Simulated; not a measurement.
**C₈H₁₀O: geometry at several levels**

Aim: geometry at several levels, for C₈H₁₀O, with the cost of each level.

Method: the levels named in each step.

### 1 Starting point

Bond lengths (14 of 19 bonds, heavy atoms first): C1–C2 1.529 Å, C2–O3 1.414 Å, C2–C4 1.513 Å, C4–C5 1.388 Å, C5–C6 1.383 Å, C6–C7 1.385 Å, C7–C8 1.384 Å, C4–C9 1.389 Å, C8–C9 1.383 Å, C1–H10 1.086 Å, C1–H11 1.087 Å, C1–H12 1.086 Å, C2–H13 1.104 Å, O3–H14 0.963 Å. Angles (14 of 31 angles, heavy atoms first): C1–C2–O3 107.3°, C1–C2–C4 109.8°, O3–C2–C4 112.5°, C2–C4–C5 120.6°, C2–C4–C9 120.2°, C5–C4–C9 119.2°, C4–C5–C6 120.4°, C5–C6–C7 120.1°, C6–C7–C8 119.8°, C7–C8–C9 120.1°, C4–C9–C8 120.5°, C1–C2–H13 108.9°, O3–C2–H13 109.4°, C4–C2–H13 108.9°.

Structure file:

```xyz
19

C    -2.2782    0.8972    0.8875
C    -1.6034    0.4694   -0.4163
O    -2.3136   -0.6505   -0.9085
C    -0.1438    0.1644   -0.1620
C     0.8231    1.1467   -0.3288
C     2.1532    0.8699   -0.0682
C     2.5303   -0.3929    0.3572
C     1.5711   -1.3767    0.5260
C     0.2405   -1.0980    0.2702
H    -3.3315    1.0912    0.7052
H    -2.1919    0.0974    1.6180
H    -1.8035    1.7934    1.2767
H    -1.6747    1.2968   -1.1438
H    -1.8553   -0.9951   -1.6823
H     0.5313    2.1313   -0.6668
H     2.8987    1.6402   -0.2009
H     3.5697   -0.6094    0.5554
H     1.8595   -2.3630    0.8594
H    -0.5140   -1.8602    0.4026
```

### 2 A rough first relaxation, PBE-D4/def2-SVP

This run stands in another session on the same molecule. It ended at:

```xyz
19

C    -2.3156    0.9165    0.8806
C    -1.6218    0.4642   -0.4052
O    -2.3382   -0.6707   -0.8757
C    -0.1478    0.1594   -0.1698
C     0.8331    1.1565   -0.3302
C     2.1831    0.8819   -0.0634
C     2.5699   -0.4001    0.3608
C     1.5982   -1.4016    0.5208
C     0.2486   -1.1233    0.2570
H    -3.3875    1.1168    0.6810
H    -2.2434    0.1213    1.6500
H    -1.8450    1.8355    1.2810
H    -1.6809    1.3043   -1.1439
H    -1.8648   -1.0038   -1.6611
H     0.5335    2.1598   -0.6767
H     2.9406    1.6698   -0.1990
H     3.6300   -0.6192    0.5628
H     1.8955   -2.4100    0.8493
H    -0.5200   -1.9051    0.3622
```

### 3 Relaxation, HF/STO-3G

Contents of input.yaml:

```yaml
crystal:
  periodic: [false, false, false]
  atoms:
    - { symbol: C, position_ang: [-2.31562499, 0.91651579, 0.88061503] }
    - { symbol: C, position_ang: [-1.62181735, 0.46424406, -0.40516536] }
    - { symbol: O, position_ang: [-2.33823313, -0.67071342, -0.87572246] }
    - { symbol: C, position_ang: [-0.14784246, 0.15941902, -0.16975382] }
    - { symbol: C, position_ang: [0.83312204, 1.15648535, -0.33019596] }
    - { symbol: C, position_ang: [2.18309857, 0.88187038, -0.06335948] }
    - { symbol: C, position_ang: [2.56991174, -0.4000882, 0.36084795] }
    - { symbol: C, position_ang: [1.59822913, -1.40155324, 0.52077331] }
    - { symbol: C, position_ang: [0.24856022, -1.12334647, 0.25700122] }
    - { symbol: H, position_ang: [-3.38747461, 1.11679821, 0.68096727] }
    - { symbol: H, position_ang: [-2.24342635, 0.1212948, 1.65000396] }
    - { symbol: H, position_ang: [-1.84496362, 1.83554492, 1.28102173] }
    - { symbol: H, position_ang: [-1.68094969, 1.30430997, -1.14392252] }
    - { symbol: H, position_ang: [-1.86480586, -1.00380008, -1.66112618] }
    - { symbol: H, position_ang: [0.5334708, 2.15982696, -0.67670483] }
    - { symbol: H, position_ang: [2.9406183, 1.66975187, -0.19900363] }
    - { symbol: H, position_ang: [3.63000552, -0.61919278, 0.56278488] }
    - { symbol: H, position_ang: [1.89548468, -2.41004028, 0.84925066] }
    - { symbol: H, position_ang: [-0.52004293, -1.90511688, 0.36215821] }
basis:
  gaussian: { orbitals: STO-3G }
hamiltonian:
  xc: hf
relax:
  f_tol: 0.004
  max_steps: 150
```

Started as:

```sh
dft run input.yaml --threads 4 --pin off --max-ram 10240MiB --backend cpu --events-out ev --progress --plain --runs-dir out
```

Log, cut to the lines that bear on the results:

```text
Warning: RAYON_NUM_THREADS=4 ignored (pool sized by the plan → 4); use --threads N
[...]
Functional definition: HF
[...]
866 factors; integrals over basis functions are off by at most 1.4e-5 eV
[...]
mean field -10309.81758953 eV, -378.8788081700 hartree, gradient 5.2e-5 eV, S^2 0.000000; 0 other end points of the search recorded, 0 dependent functions left out
[...]
reference -10309.81758953 eV, -378.8788081700 hartree; 33, 33 occupied and 22, 22 virtual orbitals, 866 factors
relax step   1: F+E_penalty+E_count = -10309.81758953 eV  Δ(F+E_penalty+E_count) = +0.000e0 eV  max|allowed force component| = 1.814e0 eV/Å  Δτ_max = 0.0000 Å  (32 SCF iters, accepted)
[...]
relax step   4: F+E_penalty+E_count = -10310.00015990 eV  Δ(F+E_penalty+E_count) = +5.750e-4 eV  max|allowed force component| = 5.251e-1 eV/Å  Δτ_max = 0.0639 Å  (26 SCF iters, rejected (line search))
[...]
relax step   7: F+E_penalty+E_count = -10310.00624228 eV  Δ(F+E_penalty+E_count) = -9.246e-5 eV  max|allowed force component| = 1.043e-2 eV/Å  Δτ_max = 0.0081 Å  (28 SCF iters, accepted)
[...]
relax step  10: F+E_penalty+E_count = -10310.00656413 eV  Δ(F+E_penalty+E_count) = -8.866e-5 eV  max|allowed force component| = 1.144e-2 eV/Å  Δτ_max = 0.0188 Å  (27 SCF iters, accepted)
[...]
relax step  13: F+E_penalty+E_count = -10310.00660664 eV  Δ(F+E_penalty+E_count) = -3.056e-5 eV  max|allowed force component| = 4.735e-3 eV/Å  Δτ_max = 0.0073 Å  (28 SCF iters, accepted)
[...]
Atom 2 at    -2.321992    -0.664547    -0.929935 Å, force     0.000344     0.000383    -0.000729 eV/Å
Atom 3 at    -0.124893     0.162580    -0.148564 Å, force    -0.001018     0.002012     0.002280 eV/Å
Atom 4 at     0.848561     1.132828    -0.354243 Å, force    -0.001278     0.000639     0.001700 eV/Å
Atom 5 at     2.183676     0.855212    -0.105394 Å, force     0.000794    -0.001009    -0.000792 eV/Å
Atom 6 at     2.559717    -0.399380     0.348628 Å, force     0.000532     0.000010    -0.002790 eV/Å
Atom 7 at     1.594673    -1.374238     0.553379 Å, force    -0.001235     0.000302     0.002998 eV/Å
Atom 8 at     0.260333    -1.092917     0.308476 Å, force     0.001429    -0.000970    -0.000449 eV/Å
Atom 9 at    -3.379918     1.098850     0.697685 Å, force     0.000099    -0.000221    -0.000189 eV/Å
Atom 10 at    -2.289341     0.071201     1.628220 Å, force     0.000016     0.000453    -0.000193 eV/Å
Atom 11 at    -1.870704     1.761085     1.333574 Å, force    -0.000297    -0.000341    -0.000350 eV/Å
Atom 12 at    -1.673156     1.315226    -1.104756 Å, force     0.000006     0.000125     0.000402 eV/Å
Atom 13 at    -1.853189    -0.869529    -1.778528 Å, force    -0.000439     0.000111     0.001023 eV/Å
Atom 14 at     0.561346     2.113353    -0.712653 Å, force     0.000318    -0.000758    -0.001775 eV/Å
Atom 15 at     2.933023     1.619261    -0.269637 Å, force    -0.000309     0.000572     0.001724 eV/Å
Atom 16 at     3.602347    -0.617791     0.540610 Å, force     0.000060    -0.000447    -0.000949 eV/Å
Atom 17 at     1.883370    -2.356349     0.906199 Å, force     0.000082     0.000504     0.000604 eV/Å
Atom 18 at    -0.494427    -1.852968     0.466512 Å, force    -0.000289    -0.000245    -0.001536 eV/Å
Dipole moment:     0.207162     0.128776    -0.107232 e Å
```

Run time: 11 s. Hardware: 4 threads of Arm Neoverse V1, shared host; peak memory 0.13 GiB.

Relaxation path:

| step | energy from step 1 (eV) | largest force component (eV/Å) |
| --- | --- | --- |
| 1 | 0.0000 | 1.8139 |
| 2 | -0.1806 | 0.2732 |
| 3 | -0.1831 | 0.1525 |
| 4 | -0.1826 | 0.5251 |
| 5 | -0.1884 | 0.0427 |
| 6 | -0.1886 | 0.0135 |
| 7 | -0.1887 | 0.0104 |
| 8 | -0.1888 | 0.0276 |
| 9 | -0.1889 | 0.0255 |
| 10 | -0.1890 | 0.0114 |
| 11 | -0.1890 | 0.0210 |
| 12 | -0.1890 | 0.0191 |
| 13 | -0.1890 | 0.0047 |
| 14 | -0.1890 | 0.0030 |

Step 1 is the start. Step 4 was tried and not accepted.

Before: Bond lengths (14 of 19 bonds, heavy atoms first): C1–C2 1.529 Å, C2–O3 1.422 Å, C2–C4 1.523 Å, C4–C5 1.408 Å, C5–C6 1.403 Å, C6–C7 1.405 Å, C7–C8 1.405 Å, C4–C9 1.409 Å, C8–C9 1.403 Å, C1–H10 1.109 Å, C1–H11 1.109 Å, C1–H12 1.107 Å, C2–H13 1.120 Å, O3–H14 0.976 Å. Angles (14 of 31 angles, heavy atoms first): C1–C2–O3 106.6°, C1–C2–C4 111.6°, O3–C2–C4 112.3°, C2–C4–C5 121.0°, C2–C4–C9 120.1°, C5–C4–C9 118.9°, C4–C5–C6 120.7°, C5–C6–C7 120.1°, C6–C7–C8 119.6°, C7–C8–C9 120.2°, C4–C9–C8 120.5°, C1–C2–H13 108.0°, O3–C2–H13 110.7°, C4–C2–H13 107.6°.

After: Bond lengths (14 of 19 bonds, heavy atoms first): C1–C2 1.549 Å, C2–O3 1.437 Å, C2–C4 1.543 Å, C4–C5 1.390 Å, C5–C6 1.386 Å, C6–C7 1.386 Å, C7–C8 1.387 Å, C4–C9 1.391 Å, C8–C9 1.385 Å, C1–H10 1.086 Å, C1–H11 1.086 Å, C1–H12 1.086 Å, C2–H13 1.099 Å, O3–H14 0.991 Å. Angles (14 of 31 angles, heavy atoms first): C1–C2–O3 106.8°, C1–C2–C4 111.3°, O3–C2–C4 112.2°, C2–C4–C5 120.8°, C2–C4–C9 120.2°, C5–C4–C9 119.0°, C4–C5–C6 120.5°, C5–C6–C7 120.1°, C6–C7–C8 119.7°, C7–C8–C9 120.1°, C4–C9–C8 120.5°, C1–C2–H13 108.2°, O3–C2–H13 110.4°, C4–C2–H13 108.1°.

### 4 Relaxation, HF/6-31G*

Edit input.yaml of step 3 so:

```diff
@@ -23,3 +23,3 @@
 basis:
-  gaussian: { orbitals: STO-3G }
+  gaussian: { orbitals: "6-31G*" }
 hamiltonian:
```

Started as:

```sh
dft run input.yaml --threads 4 --pin off --max-ram 10240MiB --backend cpu --events-out ev --progress --plain --runs-dir out
```

Log, cut to the lines that bear on the results:

```text
Warning: RAYON_NUM_THREADS=4 ignored (pool sized by the plan → 4); use --threads N
[...]
[... 1 set-up line as earlier in the session ...]
[...]
1802 factors; integrals over basis functions are off by at most 4.1e-4 eV
[...]
mean field -10438.80115845 eV, -383.6188668993 hartree, gradient 2.3e-5 eV, S^2 0.000000; 0 other end points of the search recorded, 0 dependent functions left out
[...]
reference -10438.80115845 eV, -383.6188668993 hartree; 33, 33 occupied and 122, 122 virtual orbitals, 1802 factors
relax step   1: F+E_penalty+E_count = -10438.80115845 eV  Δ(F+E_penalty+E_count) = +0.000e0 eV  max|allowed force component| = 1.247e0 eV/Å  Δτ_max = 0.0000 Å  (37 SCF iters, accepted)
[...]
relax step   4: F+E_penalty+E_count = -10439.00890386 eV  Δ(F+E_penalty+E_count) = -3.495e-3 eV  max|allowed force component| = 4.136e-2 eV/Å  Δτ_max = 0.0272 Å  (38 SCF iters, accepted)
[...]
Atom 9 at    -3.362484     1.102455     0.668612 Å, force    -0.000216     0.000007     0.000196 eV/Å
Atom 10 at    -2.290520     0.067034     1.604835 Å, force     0.000100     0.000034     0.000019 eV/Å
Atom 11 at    -1.861800     1.752786     1.331689 Å, force     0.000038     0.000084    -0.000107 eV/Å
Atom 12 at    -1.656358     1.308685    -1.094461 Å, force     0.000041     0.000134     0.000193 eV/Å
Atom 13 at    -1.880781    -0.907459    -1.718684 Å, force    -0.000129    -0.000173     0.000056 eV/Å
Atom 14 at     0.555911     2.107044    -0.705033 Å, force    -0.000029     0.000060     0.000110 eV/Å
Atom 15 at     2.917008     1.621253    -0.259039 Å, force     0.000058    -0.000002     0.000007 eV/Å
Atom 16 at     3.591386    -0.611874     0.539614 Å, force     0.000017    -0.000021    -0.000146 eV/Å
Atom 17 at     1.878844    -2.350093     0.889937 Å, force     0.000020    -0.000118    -0.000287 eV/Å
Atom 18 at    -0.487172    -1.856930     0.447845 Å, force     0.000011     0.000129     0.000412 eV/Å
Dipole moment:     0.269390     0.122988    -0.133500 e Å
```

Run time: 32 s. Hardware: 4 threads of Arm Neoverse V1, shared host; peak memory 0.48 GiB.

Step by step:

```
step  E - E(step 1) (eV)  largest force component (eV/Å)
   1              0.0000                          1.2467
   2             -0.1958                          0.3459
   3             -0.2043                          0.1704
   4             -0.2077                          0.0414
   5             -0.2080                          0.0341
   6             -0.2083                          0.0120
   7             -0.2084                          0.0128
   8             -0.2084                          0.0108
   9             -0.2085                          0.0078
  10             -0.2085                          0.0131
  11             -0.2085                          0.0058
  12             -0.2085                          0.0048
  13             -0.2085                          0.0011
```

Step 1 is the start.

Before: Bond lengths (14 of 19 bonds, heavy atoms first): C1–C2 1.529 Å, C2–O3 1.422 Å, C2–C4 1.523 Å, C4–C5 1.408 Å, C5–C6 1.403 Å, C6–C7 1.405 Å, C7–C8 1.405 Å, C4–C9 1.409 Å, C8–C9 1.403 Å, C1–H10 1.109 Å, C1–H11 1.109 Å, C1–H12 1.107 Å, C2–H13 1.120 Å, O3–H14 0.976 Å. Angles (14 of 31 angles, heavy atoms first): C1–C2–O3 106.6°, C1–C2–C4 111.6°, O3–C2–C4 112.3°, C2–C4–C5 121.0°, C2–C4–C9 120.1°, C5–C4–C9 118.9°, C4–C5–C6 120.7°, C5–C6–C7 120.1°, C6–C7–C8 119.6°, C7–C8–C9 120.2°, C4–C9–C8 120.5°, C1–C2–H13 108.0°, O3–C2–H13 110.7°, C4–C2–H13 107.6°.

After: Bond lengths (14 of 19 bonds, heavy atoms first): C1–C2 1.523 Å, C2–O3 1.407 Å, C2–C4 1.520 Å, C4–C5 1.389 Å, C5–C6 1.386 Å, C6–C7 1.385 Å, C7–C8 1.386 Å, C4–C9 1.391 Å, C8–C9 1.385 Å, C1–H10 1.084 Å, C1–H11 1.084 Å, C1–H12 1.084 Å, C2–H13 1.089 Å, O3–H14 0.948 Å. Angles (14 of 31 angles, heavy atoms first): C1–C2–O3 106.4°, C1–C2–C4 112.3°, O3–C2–C4 112.0°, C2–C4–C5 120.5°, C2–C4–C9 120.7°, C5–C4–C9 118.7°, C4–C5–C6 120.8°, C5–C6–C7 120.0°, C6–C7–C8 119.6°, C7–C8–C9 120.3°, C4–C9–C8 120.6°, C1–C2–H13 108.5°, O3–C2–H13 109.4°, C4–C2–H13 108.2°.

### 5 Relaxation, LDA/def2-SVP

Edit input.yaml of step 4 so:

```diff
@@ -23,5 +23,5 @@
 basis:
-  gaussian: { orbitals: "6-31G*" }
+  gaussian: { orbitals: def2-SVP }
 hamiltonian:
-  xc: hf
+  xc: lda
 relax:
```

Started as:

```sh
dft run input.yaml --threads 4 --pin off --max-ram 10240MiB --backend cpu --events-out ev --progress --plain --runs-dir out
```

Log, cut to the lines that bear on the results:

```text
Warning: RAYON_NUM_THREADS=4 ignored (pool sized by the plan → 4); use --threads N
[...]
Functional definition: SPW92
[...]
1987 factors; their error is unknown
[...]
mean field -10405.38099835 eV, -382.3906986689 hartree, gradient 2.6e-5 eV, S^2 0.000000; 0 other end points of the search recorded, 0 dependent functions left out
[...]
reference -10405.38103490 eV, -382.3907000121 hartree; 33, 33 occupied and 143, 143 virtual orbitals, 1987 factors
relax step   1: F+E_penalty+E_count = -10405.38099835 eV  Δ(F+E_penalty+E_count) = +0.000e0 eV  max|allowed force component| = 5.581e-1 eV/Å  Δτ_max = 0.0000 Å  (33 SCF iters, accepted)
[...]
relax step   4: F+E_penalty+E_count = -10405.42304529 eV  Δ(F+E_penalty+E_count) = -7.134e-4 eV  max|allowed force component| = 2.697e-2 eV/Å  Δτ_max = 0.0126 Å  (32 SCF iters, accepted)
[...]
Atom 9 at    -3.347929     1.158993     0.656422 Å, force     0.000429    -0.000116    -0.000257 eV/Å
Atom 10 at    -2.181215     0.216919     1.658417 Å, force     0.000123    -0.000269    -0.000443 eV/Å
Atom 11 at    -1.786326     1.908678     1.179532 Å, force     0.000303    -0.000153    -0.000068 eV/Å
Atom 12 at    -1.679850     1.226990    -1.200437 Å, force    -0.000228     0.000161     0.000057 eV/Å
Atom 13 at    -1.865719    -1.112578    -1.542322 Å, force    -0.000425    -0.000185    -0.000251 eV/Å
Atom 14 at     0.488248     2.175909    -0.572625 Å, force    -0.000019    -0.000017    -0.000087 eV/Å
Atom 15 at     2.894755     1.696655    -0.094348 Å, force    -0.000044     0.000032     0.000014 eV/Å
Atom 16 at     3.604470    -0.609348     0.563632 Å, force     0.000003    -0.000071    -0.000267 eV/Å
Atom 17 at     1.899175    -2.429973     0.744191 Å, force    -0.000043     0.000030     0.000218 eV/Å
Atom 18 at    -0.524833    -1.923180     0.265999 Å, force    -0.000301     0.000222    -0.000457 eV/Å
Dipole moment:     0.184158     0.074621    -0.143910 e Å
```

It took 23 s on 4 threads of Arm Neoverse V1, shared host; peak memory 0.26 GiB.

The steps of the relaxation:

| step | E - E(step 1) (eV) | largest force component (eV/Å) |
| --- | --- | --- |
| 1 | 0.0000 | 0.5581 |
| 2 | -0.0366 | 0.3427 |
| 3 | -0.0413 | 0.0583 |
| 4 | -0.0420 | 0.0270 |
| 5 | -0.0422 | 0.0295 |
| 6 | -0.0428 | 0.0199 |
| 7 | -0.0433 | 0.0284 |
| 8 | -0.0435 | 0.0194 |
| 9 | -0.0436 | 0.0084 |
| 10 | -0.0436 | 0.0136 |
| 11 | -0.0436 | 0.0085 |
| 12 | -0.0436 | 0.0014 |

Step 1 is the start. Step 10 was tried and not accepted.

Before: Bond lengths (14 of 19 bonds, heavy atoms first): C1–C2 1.529 Å, C2–O3 1.422 Å, C2–C4 1.523 Å, C4–C5 1.408 Å, C5–C6 1.403 Å, C6–C7 1.405 Å, C7–C8 1.405 Å, C4–C9 1.409 Å, C8–C9 1.403 Å, C1–H10 1.109 Å, C1–H11 1.109 Å, C1–H12 1.107 Å, C2–H13 1.120 Å, O3–H14 0.976 Å. Angles (14 of 31 angles, heavy atoms first): C1–C2–O3 106.6°, C1–C2–C4 111.6°, O3–C2–C4 112.3°, C2–C4–C5 121.0°, C2–C4–C9 120.1°, C5–C4–C9 118.9°, C4–C5–C6 120.7°, C5–C6–C7 120.1°, C6–C7–C8 119.6°, C7–C8–C9 120.2°, C4–C9–C8 120.5°, C1–C2–H13 108.0°, O3–C2–H13 110.7°, C4–C2–H13 107.6°.

After: Bond lengths (14 of 19 bonds, heavy atoms first): C1–C2 1.511 Å, C2–O3 1.400 Å, C2–C4 1.506 Å, C4–C5 1.397 Å, C5–C6 1.392 Å, C6–C7 1.395 Å, C7–C8 1.394 Å, C4–C9 1.397 Å, C8–C9 1.393 Å, C1–H10 1.110 Å, C1–H11 1.111 Å, C1–H12 1.109 Å, C2–H13 1.125 Å, O3–H14 0.977 Å. Angles (14 of 31 angles, heavy atoms first): C1–C2–O3 106.8°, C1–C2–C4 111.0°, O3–C2–C4 112.2°, C2–C4–C5 121.1°, C2–C4–C9 119.7°, C5–C4–C9 119.1°, C4–C5–C6 120.5°, C5–C6–C7 120.1°, C6–C7–C8 119.7°, C7–C8–C9 120.1°, C4–C9–C8 120.5°, C1–C2–H13 108.0°, O3–C2–H13 111.2°, C4–C2–H13 107.5°.

### 6 Relaxation, PBE-D4/def2-SVP

Edit input.yaml of step 5 so:

```diff
@@ -25,3 +25,4 @@
 hamiltonian:
-  xc: lda
+  xc: pbe
+  dispersion: d4
 relax:
```

Started as:

```sh
dft run input.yaml --threads 4 --pin off --max-ram 10240MiB --backend cpu --events-out ev --progress --plain --runs-dir out
```

Log, cut to the lines that bear on the results:

```text
Warning: RAYON_NUM_THREADS=4 ignored (pool sized by the plan → 4); use --threads N
[...]
Functional definition: PBE
[...]
1987 factors; their error is unknown
[...]
mean field -10485.14891502 eV, -385.3221155380 hartree, gradient 3.6e-5 eV, S^2 0.000000; 0 other end points of the search recorded, 0 dependent functions left out
[...]
reference -10485.14895415 eV, -385.3221169759 hartree; 33, 33 occupied and 143, 143 virtual orbitals, 1987 factors
relax step   1: F+E_penalty+E_count = -10485.66215834 eV  Δ(F+E_penalty+E_count) = +0.000e0 eV  max|allowed force component| = 2.756e-2 eV/Å  Δτ_max = 0.0000 Å  (32 SCF iters, accepted)
[...]
relax step   7: F+E_penalty+E_count = -10485.66284200 eV  Δ(F+E_penalty+E_count) = -5.053e-5 eV  max|allowed force component| = 1.213e-2 eV/Å  Δτ_max = 0.0128 Å  (32 SCF iters, accepted)
[...]
Atom 9 at    -3.380547     1.143380     0.669014 Å, force    -0.000048     0.000008    -0.000091 eV/Å
Atom 10 at    -2.238223     0.168166     1.659676 Å, force     0.000044     0.000437    -0.000655 eV/Å
Atom 11 at    -1.832155     1.869024     1.242882 Å, force    -0.000273    -0.000591     0.000017 eV/Å
Atom 12 at    -1.683656     1.270119    -1.167893 Å, force     0.000250    -0.000106     0.000646 eV/Å
Atom 13 at    -1.884169    -1.037256    -1.630090 Å, force    -0.001495    -0.000534     0.000436 eV/Å
Atom 14 at     0.519861     2.165822    -0.631186 Å, force    -0.000137    -0.000146     0.000287 eV/Å
Atom 15 at     2.927812     1.683154    -0.158611 Å, force    -0.000075    -0.000319    -0.000056 eV/Å
Atom 16 at     3.631160    -0.614316     0.562659 Å, force     0.000135     0.000104     0.000046 eV/Å
Atom 17 at     1.909619    -2.422335     0.807619 Å, force    -0.000110     0.000333     0.000171 eV/Å
Atom 18 at    -0.509737    -1.922113     0.332351 Å, force     0.000118    -0.000050     0.000063 eV/Å
Dipole moment:     0.186825     0.088423    -0.132741 e Å
```

Run time: 24 s. Hardware: 4 threads of Arm Neoverse V1, shared host; peak memory 0.26 GiB.

The steps of the relaxation:

```
step  E - E(step 1) (eV)  largest force component (eV/Å)
   1              0.0000                          0.0276
   2             -0.0001                          0.0323
   3             -0.0003                          0.0131
   4             -0.0004                          0.0079
   5             -0.0005                          0.0099
   6             -0.0006                          0.0176
   7             -0.0007                          0.0121
   8             -0.0007                          0.0036
```

Step 1 is the start.

Before: Bond lengths (14 of 19 bonds, heavy atoms first): C1–C2 1.529 Å, C2–O3 1.422 Å, C2–C4 1.523 Å, C4–C5 1.408 Å, C5–C6 1.403 Å, C6–C7 1.405 Å, C7–C8 1.405 Å, C4–C9 1.409 Å, C8–C9 1.403 Å, C1–H10 1.109 Å, C1–H11 1.109 Å, C1–H12 1.107 Å, C2–H13 1.120 Å, O3–H14 0.976 Å. Angles (14 of 31 angles, heavy atoms first): C1–C2–O3 106.6°, C1–C2–C4 111.6°, O3–C2–C4 112.3°, C2–C4–C5 121.0°, C2–C4–C9 120.1°, C5–C4–C9 118.9°, C4–C5–C6 120.7°, C5–C6–C7 120.1°, C6–C7–C8 119.6°, C7–C8–C9 120.2°, C4–C9–C8 120.5°, C1–C2–H13 108.0°, O3–C2–H13 110.7°, C4–C2–H13 107.6°.

After: Bond lengths (14 of 19 bonds, heavy atoms first): C1–C2 1.529 Å, C2–O3 1.423 Å, C2–C4 1.524 Å, C4–C5 1.408 Å, C5–C6 1.403 Å, C6–C7 1.404 Å, C7–C8 1.404 Å, C4–C9 1.408 Å, C8–C9 1.403 Å, C1–H10 1.108 Å, C1–H11 1.108 Å, C1–H12 1.107 Å, C2–H13 1.120 Å, O3–H14 0.976 Å. Angles (14 of 31 angles, heavy atoms first): C1–C2–O3 106.6°, C1–C2–C4 111.6°, O3–C2–C4 112.3°, C2–C4–C5 120.9°, C2–C4–C9 120.2°, C5–C4–C9 118.9°, C4–C5–C6 120.7°, C5–C6–C7 120.1°, C6–C7–C8 119.6°, C7–C8–C9 120.2°, C4–C9–C8 120.5°, C1–C2–H13 108.0°, O3–C2–H13 110.6°, C4–C2–H13 107.6°.

### 7 The levels compared

```csv
level,C1–C2 (Å),C2–O3 (Å),C2–C4 (Å),rotational constants (MHz),dipole (D),CPU time
HF/STO-3G,1.5495,1.4372,1.5432,"3459.1, 1102.2, 971.17",1.28,41 s
HF/6-31G*,1.5231,1.4066,1.5203,"3520.1, 1116, 980.77",1.56,2 min
LDA/def2-SVP,1.5106,1.3999,1.5059,"3474.8, 1147.5, 972.1",1.18,84 s
PBE-D4/def2-SVP,1.5289,1.4228,1.5237,"3425, 1113.1, 956.55",1.18,92 s
```

Constants are for the commonest isotopes at the equilibrium geometry; times are CPU times of the relaxations.

### 8 What came out

| quantity | value |
| --- | --- |
| C1–C2 at PBE-D4/def2-SVP | 1.529 Å |
| C2–O3 at PBE-D4/def2-SVP | 1.423 Å |
| C2–C4 at PBE-D4/def2-SVP | 1.524 Å |

What this shows: The C–C distance spreads over 0.039 Å, from LDA/def2-SVP (shortest) to HF/STO-3G.
